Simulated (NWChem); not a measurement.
System meant: C₂H₂I₂; SMILES C(/I)=C/I

Input file for NWChem:

```
start job
memory heap 200 mb stack 900 mb global 1100 mb
geometry units angstroms noautoz
  I     -1.920226     0.000000     0.190521
  C     -0.665616     0.000000    -1.467129
  C      0.665616     0.000000    -1.467129
  I      1.920226     0.000000     0.190521
  H     -1.208454     0.000000    -2.416610
  H      1.208454     0.000000    -2.416610
end
basis spherical
  * library def2-svp
end
dft
  xc pbe0
  iterations 150
  mulliken
end
task dft energy
```

End of the output:

```
             Grid Information
             ----------------
          Grid used for XC integration:  medium
          Radial quadrature: Mura-Knowles
          Angular quadrature: Lebedev.
          Tag              B.-S. Rad. Rad. Pts. Rad. Cut. Ang. Pts.
          ---              ---------- --------- --------- ---------
          I                   1.40      123          11.0       590
          C                   0.70       49          10.0       434
          H                   0.35       45          11.0       434
          Grid pruning is: on
          Number of quadrature shells:   217
          Spatial weights used:  Erf1

          Convergence Information
          -----------------------
          Convergence aids based upon iterative change in
          total energy or number of iterations.
          Levelshifting, if invoked, occurs when the
          HOMO/LUMO gap drops below (HL_TOL):  1.00D-02
          DIIS, if invoked, will attempt to extrapolate
          using up to (NFOCK): 10 stored Fock matrices.

                    Damping( 0%)  Levelshifting(0.5)       DIIS
                  --------------- ------------------- ---------------
          dE  on:    start            ASAP                start
          dE off:    2 iters        150 iters           150 iters

      Screening Tolerance Information
      -------------------------------
          Density screening/tol_rho:  1.00D-10
          AO Gaussian exp screening on grid/accAOfunc:  14
          CD Gaussian exp screening on grid/accCDfunc:  20
          XC Gaussian exp screening on grid/accXCfunc:  20
          Schwarz screening/accCoul:  1.00D-08

      Superposition of Atomic Density Guess
      -------------------------------------

      charge =      53.0 I (Iodine)

      symmetry species            s     p     d     f
      number of basis functions =10     7     6
      number of cont. functions = 4     4     2
      number of closed shells   = 5     3     2
      number of open shells     = 0     1     0
      open shell occupation     = 0     5     0
 ------------------------------------------------------------------------
 atomscf:atomd: error in atom scf                   0
 ------------------------------------------------------------------------
 ------------------------------------------------------------------------
  current input line :
    19: task dft energy
 ------------------------------------------------------------------------
 ------------------------------------------------------------------------
 This error has not yet been assigned to a category
 ------------------------------------------------------------------------
 For more information see the NWChem manual at https://nwchemgit.github.io

0:atomscf:atomd: error in atom scf:Received an Error in Communication
```

Problem. Find the fault in this run and fix the input.

Solution. The run crashed. Cause: the def2 basis of a heavy element holds valence functions alone and wants its effective core potential (without it all electrons must fit into that basis). This input runs:
```
start job
memory heap 200 mb stack 900 mb global 1100 mb
geometry units angstroms noautoz
  I     -1.920226     0.000000     0.190521
  C     -0.665616     0.000000    -1.467129
  C      0.665616     0.000000    -1.467129
  I      1.920226     0.000000     0.190521
  H     -1.208454     0.000000    -2.416610
  H      1.208454     0.000000    -2.416610
end
basis spherical
  * library def2-svp
end
ecp
  I library def2-ecp
end
dft
  xc pbe0
  iterations 150
  mulliken
end
task dft energy
```
It converges to -672.65242 Ha (PBE0/def2-SVP with def2 effective core potentials on I).
